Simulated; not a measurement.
# AlSi2: a trial structure relaxed

Aim: relax a trial structure of AlSi2 and see where it ends.

Computed with an electronic-structure code (DFT PBE, scalar-relativistic, plane waves, PAW, unless a step's input says otherwise).

## (1) Starting point

The structure is trigonal, space group P3m1 (No. 156). Conventional cell: a = 3.397 Å, b = 3.397 Å, c = 11.325 Å, α = 90.00°, β = 90.00°, γ = 120.00°. Al (site symmetry 3m) is surrounded by 6 Si at 2.73 Å. Si (site symmetry 3m) is surrounded by 3 Si at 2.71 Å and 3 Al at 2.73 Å. Si (site symmetry 3m) has 6 Si at 2.71 Å as nearest neighbours. Si (site symmetry 3m) has 6 Al at 2.73 Å as nearest neighbours.

As a file:

```
CELL_PARAMETERS angstrom
3.39736 0.00000 0.00000
-1.69868 2.94220 0.00000
0.00000 0.00000 11.32475
ATOMIC_POSITIONS crystal
Al 0.00000 0.00000 0.00000
Al 0.00000 0.00000 0.66500
Si 0.33333 0.66667 0.16750
Si 0.00000 0.00000 0.33250
Si 0.66667 0.33333 0.49750
Si 0.33333 0.66667 0.83250
```

A structure generator made this guess: close-packed layers stacked ABACAB|A (P3m1, No. 156). Lengths come from tabulated atomic sizes and are only a guess.

## (2) The guess as it stands, on a coarse mesh

Input file input.yaml:

```yaml
crystal:
  lattice:
    - [3.39736385, 0.0, 0.0]
    - [-1.69868193, 2.9422034, 0.0]
    - [0.0, 0.0, 11.32474983]
  atoms:
    - { symbol: Al, position: [0.0, 0.0, 0.0] }
    - { symbol: Al, position: [0.0, 0.0, 0.66499703] }
    - { symbol: Si, position: [0.33333333, 0.66666667, 0.16750148] }
    - { symbol: Si, position: [0.0, 0.0, 0.33249852] }
    - { symbol: Si, position: [0.66666667, 0.33333333, 0.49749555] }
    - { symbol: Si, position: [0.33333333, 0.66666667, 0.83249852] }
basis:
  ecutwfc: 420
kpoints:
  mp_grid: { grid: [6, 6, 2] }
hamiltonian:
  xc: pbe
scf:
  occupations: { method: gaussian, width: 0.1 }
  lower_state_search: "off"
output:
  forces: true
  stress: true
  eigenvalues: true
```

On the command line:

```bash
$ dft run input.yaml --threads 1 --pin off --max-ram 2560MiB --backend cpu --events-out ev --progress --plain --runs-dir out
```

What it wrote, shortened:

```text
Warning: RAYON_NUM_THREADS=1 ignored (pool sized by the plan → 1); use --threads N
[...]
Pseudopotentials: kind: paw
Pseudopotential: Al, paw, valence charge 3, recommended cutoff 420 eV (normal), Al.paw
Pseudopotential: Si, paw, valence charge 4, recommended cutoff 420 eV (normal), Si.paw
Functional definition: PBE
[...]
Crystal: 6 atoms, lattice volume = 113.199 Å³
Basis set: ecut = 420 eV, 2185 PW (Γ), exchange–correlation on 48×48×160 points (8 copies of the dense FFT grid, shifted against one another)
Bands: 17, of which v1, the nominal top of the filled ones, is band 11 counted from 1 (10 counted from 0)
Symmetry: 6 space group operations
Space group: P3m1 (ITA 156), of the structure as read, at distance tolerance 4.8e-5 Å
k-points: 14 of 72 (time reversal used)
[...]
SCF iter   1: F=—  HF=-3615.671938 eV  |F-HF|=—  |Δ(HF+E_count)|=         —  Δρ=2.37e-3  dr2=3.11e-2  ethr=1.77e-3  ⟨swp⟩=6.6  Hψ=1488  notcnv=0
[...]
SCF iter   8: F=-3615.669704 eV  HF=-3615.669704 eV  |F-HF|=1.33e-8  |Δ(HF+E_count)|=   5.20e-8  Δρ=3.39e-6  dr2=2.70e-8  ethr=4.55e-10  ⟨swp⟩=5.9  Hψ=1035  notcnv=0
[...]
SCF converged after 8 iterations
Free energy (F): -3615.669704 eV
[...]
E sigma→0 (E₀):  -3615.659515 eV
Entropy (-TS):   -0.020378 eV (-3.396 meV/atom)
Fermi energy:    6.916228 eV
[...]
--- Forces (eV/Å), atoms counted from 1 ---
  atom   1  Al     0.00000000     0.00000000     0.06274390
  atom   2  Al    -0.00000000     0.00000000     0.04057226
  atom   3  Si    -0.00000000     0.00000000     0.75853941
  atom   4  Si     0.00000000    -0.00000000    -0.10556783
  atom   5  Si     0.00000000     0.00000000    -0.61031706
  atom   6  Si    -0.00000000    -0.00000000    -0.14598478
[...]
--- Stress (GPa, compression-positive) ---
       -7.874221      -0.000000       0.000000
        0.000000      -7.874221      -0.000000
        0.000000      -0.000000      -9.695126
  P = ⅓ Tr σ = -8.4812 GPa (-84.812 kbar)
--- Band table (eV; the first three rows and the last of 14) ---
  k-point 0: bands = ["-4.8199", "-3.6431", "-3.3403", "-0.2849", "0.2413", "4.5891", "6.2524", "9.3236", "9.3236", "9.9113", "9.9113", "10.3217", "10.3217", "11.8015", "11.8015", "12.1482", "12.3487"]
[...]
```

Run time: 0.95 s. Hardware: 1 thread of AMD EPYC 9R45 (Zen 5), shared host; peak memory 0.35 GiB.

Read-out: pressure -8.5 GPa, largest force 0.76 eV/Å, gap on this mesh none (metal). A guess like this is first relaxed loosely on the coarse mesh.

## (3) Coarse relaxation

Edit input.yaml of step 2 so:

```diff
@@ -25 +25,6 @@
   eigenvalues: true
+relax:
+  adjacent_minimum: "off"
+  f_tol: 0.04
+  max_steps: 70
+  cell: { stress_tol: 0.4 }
```

On the command line:

```bash
$ dft run input.yaml --threads 1 --pin off --max-ram 2560MiB --backend cpu --events-out ev --progress --plain --runs-dir out
```

What it wrote:

```text
Warning: RAYON_NUM_THREADS=1 ignored (pool sized by the plan → 1); use --threads N
Engine: dft, x86_64-unknown-linux-gnu
[... 4 set-up lines as earlier in the session ...]
  parameter kappa = 0.804
  parameter beta = 0.06672455060314922
  exchange = pbe_x(kappa = kappa, mu = beta*pi^2/3)
  correlation = pbe_c(beta = beta)
Crystal: 6 atoms, lattice volume = 113.199 Å³
Basis set: ecut = 420 eV, 2185 PW (Γ), exchange–correlation on 48×48×160 points (8 copies of the dense FFT grid, shifted against one another)
Bands: 17, of which v1, the nominal top of the filled ones, is band 11 counted from 1 (10 counted from 0)
[... 2 set-up lines as earlier in the session ...]
k-points: 14 of 72 (time reversal used)
Non-local potential: Al, projectors of the file, l = 0: 2, l = 1: 2, l = 2: 1
Non-local potential: Si, projectors of the file, l = 0: 2, l = 1: 2, l = 2: 2
PAW form: soft (Blöchl's): semilocal exchange-correlation on the pseudo side does not see the compensation charge
PAW one-centre angular grid: Al, 110 points (default); XC on 64 Gauss nodes
PAW one-centre angular grid: Si, 110 points (default); XC on 64 Gauss nodes
Initial density: superposition of atomic densities (neutral atoms: chi_scale 0, normalization atom), corrected by the library's trained network
Initial wavefunctions: pseudopotential atomic-orbital guess
Functional: x = pbe(κ = 0.804, μ = 0.2195149727645171), c = pbe(β = 0.06672455060314922)
SCF iter   1: F=—  HF=-3615.671938 eV  |F-HF|=—  |Δ(HF+E_count)|=         —  Δρ=2.37e-3  dr2=3.11e-2  ethr=1.77e-3  ⟨swp⟩=6.6  Hψ=1488  notcnv=0
preconditioner: auto → none  [metal: Δε(μ)=0.039 eV  Ē_g=6.708 eV  σ=0.100 eV  W_gap=0.21  n_scr=6 (ndim 8)  ℏωp=16.4 eV  f_vac=0.000  D(μ)=3.97/eV (n_scr^D=38)  sad-step TF]
SCF iter   2: F=—  HF=-3615.671351 eV  |F-HF|=—  |Δ(HF+E_count)|=   5.88e-4  Δρ=1.61e-3  dr2=2.06e-2  ethr=1.42e-4  ⟨swp⟩=1.0  Hψ=350  notcnv=0
SCF iter   3: F=—  HF=-3615.670875 eV  |F-HF|=—  |Δ(HF+E_count)|=   4.76e-4  Δρ=8.34e-4  dr2=1.93e-2  ethr=9.36e-5  ⟨swp⟩=1.9  Hψ=253  notcnv=0
SCF iter   4: F=—  HF=-3615.669708 eV  |F-HF|=—  |Δ(HF+E_count)|=   1.17e-3  Δρ=1.75e-4  dr2=2.25e-4  ethr=8.75e-5  ⟨swp⟩=1.1  Hψ=219  notcnv=0
SCF iter   5: F=—  HF=-3615.669700 eV  |F-HF|=—  |Δ(HF+E_count)|=   8.10e-6  Δρ=1.05e-4  dr2=1.32e-4  ethr=1.02e-6  ⟨swp⟩=1.9  Hψ=256  notcnv=0
SCF iter   6: F=—  HF=-3615.669695 eV  |F-HF|=—  |Δ(HF+E_count)|=   4.80e-6  Δρ=4.15e-5  dr2=1.01e-5  ethr=5.99e-7  ⟨swp⟩=1.0  Hψ=218  notcnv=0
SCF iter   7: F=—  HF=-3615.669704 eV  |F-HF|=—  |Δ(HF+E_count)|=   9.67e-6  Δρ=1.29e-5  dr2=9.85e-7  ethr=4.59e-8  ⟨swp⟩=1.1  Hψ=232  notcnv=0
SCF iter   8: F=-3615.669704 eV  HF=-3615.669704 eV  |F-HF|=1.33e-8  |Δ(HF+E_count)|=   5.21e-8  Δρ=3.39e-6  dr2=2.69e-8  ethr=4.55e-10  ⟨swp⟩=5.9  Hψ=1035  notcnv=0
SCF 1 converged in 8 iterations: F = -3615.669704 eV  dr2 = 2.69e-8
relax step   1: F+E_penalty+E_count = -3615.66970444 eV  Δ(F+E_penalty+E_count) = +0.000e0 eV  max|allowed force component| = 7.585e-1 eV/Å  Δτ_max = 0.0000 Å  P = -8.481 GPa  Ω = 113.199 Å³  (8 SCF iters, dr2 threshold 1.00e-7 eV, accepted)
Crystal: 6 atoms, lattice volume = 98.894 Å³
Basis set: ecut = 420 eV, 1981 PW (Γ), exchange–correlation on 48×48×160 points (8 copies of the dense FFT grid, shifted against one another)
Initial density: handed on by an earlier stage of this run
Initial wavefunctions: those handed on with the density
iter 1 solved again at ethr=3.58e-4 eV; its pass at ethr=3.10e-3 eV (dr2=7.88e-2 eV) is discarded
SCF iter   1: F=—  HF=-3616.269736 eV  |F-HF|=—  |Δ(HF+E_count)|=         —  Δρ=5.30e-3  dr2=8.03e-2  ethr=3.58e-4  ⟨swp⟩=1.0  Hψ=1816  notcnv=0
preconditioner: auto → none  [metal: Δε(μ)=0.017 eV  Ē_g=7.342 eV  σ=0.100 eV  W_gap=0.10  n_scr=6 (ndim 8)  ℏωp=17.5 eV  f_vac=0.000  D(μ)=2.85/eV (n_scr^D=12)]
SCF iter   2: F=—  HF=-3616.258424 eV  |F-HF|=—  |Δ(HF+E_count)|=   1.13e-2  Δρ=2.51e-3  dr2=1.46e-2  ethr=3.58e-4  ⟨swp⟩=2.1  Hψ=305  notcnv=0
SCF iter   3: F=—  HF=-3616.255974 eV  |F-HF|=—  |Δ(HF+E_count)|=   2.45e-3  Δρ=1.33e-3  dr2=5.46e-3  ethr=6.66e-5  ⟨swp⟩=2.3  Hψ=320  notcnv=0
SCF iter   4: F=—  HF=-3616.255443 eV  |F-HF|=—  |Δ(HF+E_count)|=   5.30e-4  Δρ=5.31e-4  dr2=2.61e-3  ethr=2.48e-5  ⟨swp⟩=1.5  Hψ=250  notcnv=0
SCF iter   5: F=—  HF=-3616.255218 eV  |F-HF|=—  |Δ(HF+E_count)|=   2.25e-4  Δρ=1.34e-4  dr2=2.70e-5  ethr=1.18e-5  ⟨swp⟩=1.0  Hψ=238  notcnv=0
SCF iter   6: F=—  HF=-3616.255236 eV  |F-HF|=—  |Δ(HF+E_count)|=   1.76e-5  Δρ=5.18e-5  dr2=1.01e-5  ethr=1.23e-7  ⟨swp⟩=2.2  Hψ=334  notcnv=0
SCF iter   7: F=-3616.255235 eV  HF=-3616.255235 eV  |F-HF|=1.18e-8  |Δ(HF+E_count)|=   8.07e-7  Δρ=1.02e-5  dr2=7.04e-8  ethr=2.73e-9  ⟨swp⟩=5.2  Hψ=1224  notcnv=0
SCF 2 converged in 7 iterations: F = -3616.255235 eV  dr2 = 7.04e-8
relax step   2: F+E_penalty+E_count = -3616.25523492 eV  Δ(F+E_penalty+E_count) = -5.855e-1 eV  max|allowed force component| = 4.930e-1 eV/Å  Δτ_max = 0.1088 Å  P = -0.739 GPa  Ω = 98.894 Å³  energy of the carried Pulay correction = +3.125e-3 eV  (7 SCF iters, dr2 threshold 6.00e-7 eV, accepted)
Crystal: 6 atoms, lattice volume = 97.249 Å³
Basis set: ecut = 420 eV, 1933 PW (Γ), exchange–correlation on 48×48×160 points (8 copies of the dense FFT grid, shifted against one another)
iter 1 solved again at ethr=1.86e-3 eV; its pass at ethr=3.10e-3 eV (dr2=4.09e-1 eV) is discarded
SCF iter   1: F=—  HF=-3616.333901 eV  |F-HF|=—  |Δ(HF+E_count)|=         —  Δρ=5.88e-3  dr2=4.30e-1  ethr=1.86e-3  ⟨swp⟩=1.0  Hψ=1651  notcnv=0
preconditioner: auto → none  [metal: Δε(μ)=0.124 eV  Ē_g=7.460 eV  σ=0.100 eV  W_gap=0.46  n_scr=6 (ndim 8)  ℏωp=17.7 eV  f_vac=0.000  D(μ)=2.53/eV (n_scr^D=6)]
SCF iter   2: F=—  HF=-3616.330923 eV  |F-HF|=—  |Δ(HF+E_count)|=   2.98e-3  Δρ=5.17e-3  dr2=5.45e-1  ethr=1.86e-3  ⟨swp⟩=2.9  Hψ=403  notcnv=0
SCF iter   3: F=—  HF=-3616.298263 eV  |F-HF|=—  |Δ(HF+E_count)|=   3.27e-2  Δρ=1.67e-3  dr2=5.20e-3  ethr=1.86e-3  ⟨swp⟩=1.1  Hψ=344  notcnv=0
SCF iter   4: F=—  HF=-3616.298660 eV  |F-HF|=—  |Δ(HF+E_count)|=   3.96e-4  Δρ=8.37e-4  dr2=1.36e-2  ethr=2.36e-5  ⟨swp⟩=2.2  Hψ=328  notcnv=0  defer=7
SCF iter   5: F=—  HF=-3616.297945 eV  |F-HF|=—  |Δ(HF+E_count)|=   7.15e-4  Δρ=3.73e-4  dr2=2.63e-3  ethr=2.36e-5  ⟨swp⟩=1.6  Hψ=236  notcnv=0  defer=7
SCF iter   6: F=—  HF=-3616.297763 eV  |F-HF|=—  |Δ(HF+E_count)|=   1.82e-4  Δρ=8.88e-5  dr2=5.45e-5  ethr=1.20e-5  ⟨swp⟩=1.3  Hψ=225  notcnv=0  defer=7
SCF iter   7: F=—  HF=-3616.297759 eV  |F-HF|=—  |Δ(HF+E_count)|=   3.71e-6  Δρ=3.19e-5  dr2=8.88e-6  ethr=2.48e-7  ⟨swp⟩=1.7  Hψ=250  notcnv=0  defer=7
SCF iter   8: F=—  HF=-3616.297759 eV  |F-HF|=—  |Δ(HF+E_count)|=   4.51e-8  Δρ=2.38e-5  dr2=7.65e-6  ethr=4.03e-8  ⟨swp⟩=1.0  Hψ=221  notcnv=0  defer=7
SCF iter   9: F=-3616.297758 eV  HF=-3616.297759 eV  |F-HF|=3.28e-7  |Δ(HF+E_count)|=   5.10e-7  Δρ=6.00e-6  dr2=3.52e-7  ethr=2.73e-9  ⟨swp⟩=6.6  Hψ=1144  notcnv=0
SCF 3 converged in 9 iterations: F = -3616.297758 eV  dr2 = 3.52e-7
relax step   3: F+E_penalty+E_count = -3616.29775822 eV  Δ(F+E_penalty+E_count) = -4.252e-2 eV  max|allowed force component| = 8.623e-2 eV/Å  Δτ_max = 0.0858 Å  P = +1.254 GPa  Ω = 97.249 Å³  energy of the carried Pulay correction = +3.512e-3 eV  (9 SCF iters, dr2 threshold 6.00e-7 eV, accepted)
[... from here on, the SCF cycles and remarks between the steps are left out ...]
relax step   4: F+E_penalty+E_count = -3615.92344630 eV  Δ(F+E_penalty+E_count) = +3.743e-1 eV  max|allowed force component| = 1.979e0 eV/Å  Δτ_max = 0.1958 Å  P = +6.077 GPa  Ω = 97.188 Å³  energy of the carried Pulay correction = +3.526e-3 eV  (11 SCF iters, dr2 threshold 6.00e-7 eV, rejected (line search))
relax step   5: F+E_penalty+E_count = -3616.33396471 eV  Δ(F+E_penalty+E_count) = -3.621e-2 eV  max|allowed force component| = 5.096e-1 eV/Å  Δτ_max = 0.0417 Å  P = +0.556 GPa  Ω = 99.169 Å³  energy of the carried Pulay correction = +3.061e-3 eV  (10 SCF iters, accepted)
relax step   6: F+E_penalty+E_count = -3616.34907816 eV  Δ(F+E_penalty+E_count) = -1.511e-2 eV  max|allowed force component| = 2.460e-1 eV/Å  Δτ_max = 0.0265 Å  P = +0.212 GPa  Ω = 99.318 Å³  energy of the carried Pulay correction = +3.026e-3 eV  (6 SCF iters, dr2 threshold 6.00e-7 eV, accepted)
relax step   7: F+E_penalty+E_count = -3616.35538923 eV  Δ(F+E_penalty+E_count) = -6.311e-3 eV  max|allowed force component| = 9.491e-2 eV/Å  Δτ_max = 0.0243 Å  P = +0.084 GPa  Ω = 99.592 Å³  energy of the carried Pulay correction = +2.963e-3 eV  (6 SCF iters, dr2 threshold 6.00e-7 eV, accepted)
relax step   8: F+E_penalty+E_count = -3616.35556400 eV  Δ(F+E_penalty+E_count) = -1.748e-4 eV  max|allowed force component| = 2.421e-2 eV/Å  Δτ_max = 0.0160 Å  P = -0.118 GPa  Ω = 99.666 Å³  energy of the carried Pulay correction = +2.946e-3 eV  (6 SCF iters, dr2 threshold 5.63e-7 eV, accepted)
relax step   9: F+E_penalty+E_count = -3616.35513460 eV  Δ(F+E_penalty+E_count) = +4.294e-4 eV  max|allowed force component| = 5.714e-2 eV/Å  Δτ_max = 0.0051 Å  P = +0.191 GPa  Ω = 99.633 Å³  energy of the carried Pulay correction = +2.953e-3 eV  (6 SCF iters, dr2 threshold 6.00e-7 eV, rejected (line search))
relax step  10: F+E_penalty+E_count = -3616.35631595 eV  Δ(F+E_penalty+E_count) = -7.520e-4 eV  max|allowed force component| = 1.076e-2 eV/Å  Δτ_max = 0.0023 Å  P = +0.003 GPa  Ω = 99.668 Å³  energy of the carried Pulay correction = +2.945e-3 eV  (7 SCF iters, accepted)
Basis set: ecut = 420 eV, 1979 PW (Γ), exchange–correlation on 48×48×144 points (8 copies of the dense FFT grid, shifted against one another)
Initial wavefunctions: pseudopotential atomic-orbital guess (no wavefunctions were taken with the density)
iter 1 solved again at ethr=9.48e-7 eV; its pass at ethr=3.10e-3 eV (dr2=2.09e-4 eV) is discarded
SCF iter   1: F=—  HF=-3616.354889 eV  |F-HF|=—  |Δ(HF+E_count)|=         —  Δρ=5.27e-5  dr2=2.58e-7  ethr=9.48e-7  ⟨swp⟩=2.9  Hψ=2104  notcnv=0
eigensolver tolerance schedule: the retry pair's looser diagonalisation over-reported the residual by 806.05 of it (diagonalisation noise at 0.33 of the residual, at the tolerance the schedule requests for it); recorded, not acted on — ethr = c·dr2/N_el stays at c = 1.0e-1
preconditioner: auto → none  [insulator: Δε(μ)=0.119 eV  Ē_g=7.336 eV  σ=0.100 eV  W_gap=0.52  n_scr=6 (ndim 8)  ℏωp=17.4 eV  f_vac=0.000  D(μ)=1.63/eV (n_scr^D=4)  ε∞_Penn≈6.7]
SCF iter   2: F=—  HF=-3616.354913 eV  |F-HF|=—  |Δ(HF+E_count)|=   2.41e-5  Δρ=2.68e-5  dr2=7.94e-8  ethr=1.17e-9  ⟨swp⟩=2.1  Hψ=383  notcnv=0
SCF iter   3: F=—  HF=-3616.354914 eV  |F-HF|=—  |Δ(HF+E_count)|=   9.22e-7  Δρ=5.74e-6  dr2=1.03e-7  ethr=3.61e-10  ⟨swp⟩=2.0  Hψ=374  notcnv=0
iter 4 did not close the SCF: its close was put off for the readings that it lacked (scf_convergence_deferred on its scf_iter line)
SCF iter   4: F=-3616.354914 eV  HF=-3616.354914 eV  |F-HF|=1.18e-9  |Δ(HF+E_count)|=   2.43e-8  Δρ=1.14e-6  dr2=2.71e-9  ethr=3.61e-10  ⟨swp⟩=1.8  Hψ=267  notcnv=0
iter 5 did not close the SCF: its close was put off for the readings that it lacked (scf_convergence_deferred on its scf_iter line)
SCF iter   5: F=-3616.354914 eV  HF=-3616.354914 eV  |F-HF|=6.24e-10  |Δ(HF+E_count)|=   1.01e-9  Δρ=3.72e-7  dr2=7.45e-10  ethr=1.23e-11  ⟨swp⟩=2.1  Hψ=282  notcnv=0
SCF iter   6: F=-3616.354914 eV  HF=-3616.354914 eV  |F-HF|=2.27e-12  |Δ(HF+E_count)|=  7.73e-12  Δρ=1.67e-7  dr2=2.63e-11  ethr=3.39e-12  ⟨swp⟩=2.4  Hψ=754  notcnv=0
SCF 11 converged in 6 iterations: F = -3616.354914 eV  dr2 = 2.63e-11
relax step  11: F+E_penalty+E_count = -3616.35491432 eV  Δ(F+E_penalty+E_count) = +1.402e-3 eV  max|allowed force component| = 1.074e-2 eV/Å  Δτ_max = 0.0000 Å  P = -0.029 GPa  Ω = 99.668 Å³  stress off target by 3.45e-2 GPa  SCF on the basis re-selected at this cell (its energy is not comparable with the rows above)  (6 SCF iters)
basis re-selected at this cell: Δ(F+E_penalty+E_count) = +1.402e-3 eV, ΔP = -0.032 GPa vs the last step (what re-selecting the basis moved, of the pressure what is left beyond the Pulay correction that the steps carried, after the strain that the cell walked since its last selection, with what the two solves' SCF thresholds leave and, on support functions, any second-order correction that the steps lacked; it is no measure of the basis error at this ecutwfc). The dense FFT grid was sized anew with the basis: this SCF ran on 24×24×72 points, the steps before it on 24×24×80, so part of this shift can come from that change (see relax.cell in the input reference). This SCF's stress stands 3.45e-2 GPa from its target on what of the cell is left free (relax.cell.stress_tol is 4.00e-1 GPa) and its largest allowed force component is 1.07e-2 eV/Å (relax.f_tol is 4.00e-2 eV/Å): within both
SCF converged after 6 iterations
Free energy (F): -3616.354914 eV
Harris-Foulkes:  -3616.354914 eV  (|F-HF|=2.27e-12)
Internal energy: -3616.346769 eV  (E = F + TS)
E sigma→0 (E₀):  -3616.350842 eV
Entropy (-TS):   -0.008145 eV (-1.358 meV/atom)
Fermi energy:    8.210686 eV
--- Per-component energies (eV) ---
  E_band       = 72.620090
  E_kinetic    = 205.628249
  E_local      = -56.154167  (includes V_loc(G=0)·N_el)
  E_nonlocal   = 123.554735
  E_hartree    = 30.570206
  E_xc         = -300.995469
  E_vxc        = -245.928833  (∫ρ·V_xc dr)
  E_paw        = -2984.051591  (= ΣΔE_a)
  E_vpaw       = -15.620326  (= ΣTr[D̂ρ^β])
  E_aug_tail   = 0.000023  (compensation charges beyond the density's cutoff)
  E_ewald      = -634.898755
  E_smearing   = -0.008145  (= −TS)
  E_closure    = -0.000000  (closes the sum)
  Σ components = -3616.354914   (vs F -3616.354914, Δ=0.00e0)
--- Forces (eV/Å), atoms counted from 1 ---
  atom   1  Al     0.00000000     0.00000000     0.00065416
  atom   2  Al     0.00000000    -0.00000000    -0.00543857
  atom   3  Si    -0.00000000    -0.00000000    -0.00422584
  atom   4  Si     0.00000000    -0.00000000     0.01073896
  atom   5  Si     0.00000000     0.00000000    -0.00395290
  atom   6  Si    -0.00000000    -0.00000000     0.00222450
  max |Σ_I F_I| component: 2.96e-7 eV/Å
--- Stress (GPa, compression-positive) ---
       -0.025737       0.000000       0.000000
        0.000000      -0.025737       0.000000
        0.000000       0.000000      -0.034539
  P = ⅓ Tr σ = -0.0287 GPa (-0.287 kbar)
--- Band table (eV; the first three rows and the last of 14) ---
  k-point 0: bands = ["-4.7192", "-2.9122", "-2.5962", "0.9892", "1.2444", "6.1768", "8.4542", "10.2888", "10.2888", "11.2100", "11.2100", "11.8989", "11.8989", "13.6679", "13.6679", "14.2976", "14.4908"]
  k-point 1: bands = ["-4.6883", "-3.3380", "-1.7507", "-0.5358", "3.7380", "3.8429", "10.2911", "10.2911", "11.0812", "11.2315", "11.2315", "11.6280", "11.8311", "11.8311", "13.7247", "13.7247", "14.3250"]
  k-point 2: bands = ["-4.2372", "-2.4335", "-2.1218", "1.4492", "1.7116", "6.5422", "7.0461", "8.7099", "8.8885", "8.9261", "8.9974", "10.7176", "10.8872", "11.5496", "12.3842", "13.1668", "13.8320"]
  k-point 13: bands = ["0.4476", "0.8805", "0.9329", "1.5719", "2.6181", "3.5717", "3.8963", "4.2169", "4.8683", "5.2159", "5.4206", "5.7009", "8.3146", "9.3608", "9.5344", "9.8367", "10.1143"]
--- Relaxed structure (10 steps of the walk, 8 accepted, 1 SCFs on fresh bases) ---
  F+E_penalty+E_count = -3616.35491432 eV   max|allowed force component| = 1.074e-2 eV/Å   (the final SCF, on the basis selected at the relaxed cell)
  cell:  # Å, volume = 99.6678 Å³
    - [3.293074641635635, 2.7981364149154645e-9, 1.3789442799177916e-17]
    - [-1.646537323241075, 2.851886294815728, -1.5943079431905905e-17]
    - [4.596563600224768e-17, -3.482777260517249e-17, 10.6125855283961]
  atoms:
    - { symbol: Al, position: [3.0005492416494504e-17, -4.542525665888808e-17, 0.006760974553186255] }
    - { symbol: Al, position: [3.17891914540389e-17, -4.7208955696432487e-17, 0.6572987452215509] }
    - { symbol: Si, position: [0.33333333333333354, 0.6666666666666666, 0.18356233153425547] }
    - { symbol: Si, position: [3.0636376734193384e-17, -4.6056140976586956e-17, 0.3341453358493569] }
    - { symbol: Si, position: [0.6666666666666667, 0.3333333333333333, 0.4829591300276997] }
    - { symbol: Si, position: [0.33333333333333354, 0.6666666666666666, 0.8302645828139504] }
```

Run time: 9.4 s. Hardware: 1 thread of AMD EPYC 9R45 (Zen 5), shared host; peak memory 0.38 GiB.

Relaxation path:

| step | energy from step 1 (eV/cell) | largest force component (eV/Å) | pressure (GPa) | volume (Å³) |
| --- | --- | --- | --- | --- |
| 1 | 0.0000 | 0.7585 | -8.48 | 113.20 |
| 2 | -0.5855 | 0.4930 | -0.74 | 98.89 |
| 3 | -0.6281 | 0.0862 | 1.25 | 97.25 |
| 4 | -0.2537 | 1.9792 | 6.08 | 97.19 |
| 5 | -0.6643 | 0.5096 | 0.56 | 99.17 |
| 6 | -0.6794 | 0.2460 | 0.21 | 99.32 |
| 7 | -0.6857 | 0.0949 | 0.08 | 99.59 |
| 8 | -0.6859 | 0.0242 | -0.12 | 99.67 |
| 9 | -0.6854 | 0.0571 | 0.19 | 99.63 |
| 10 | -0.6866 | 0.0108 | 0.00 | 99.67 |
| 11 | -0.6852 | 0.0107 | -0.03 | 99.67 |

Step 1 is the start. Step 11 repeats the geometry before it on a plane-wave basis chosen anew for that cell, so its energy need not be comparable with the rows above. Steps 4, 9 were tried and not accepted.

|  | before | after | change |
| --- | --- | --- | --- |
| a (Å) | 3.397 | 3.293 | -3.1 % |
| b (Å) | 3.397 | 3.293 | -3.1 % |
| c (Å) | 11.325 | 10.613 | -6.3 % |
| volume (Å³/atom) | 18.87 | 16.61 | -12.0 % |
| shortest distance (Å) | 2.709 | 2.472 | -8.8 % |
| space group (0.01 Å) | P3m1 | P3m1 | same |

The run keeps the 6 symmetry operations of the start, so it could not have lowered the symmetry.

(Continued in part 2 of 2.)
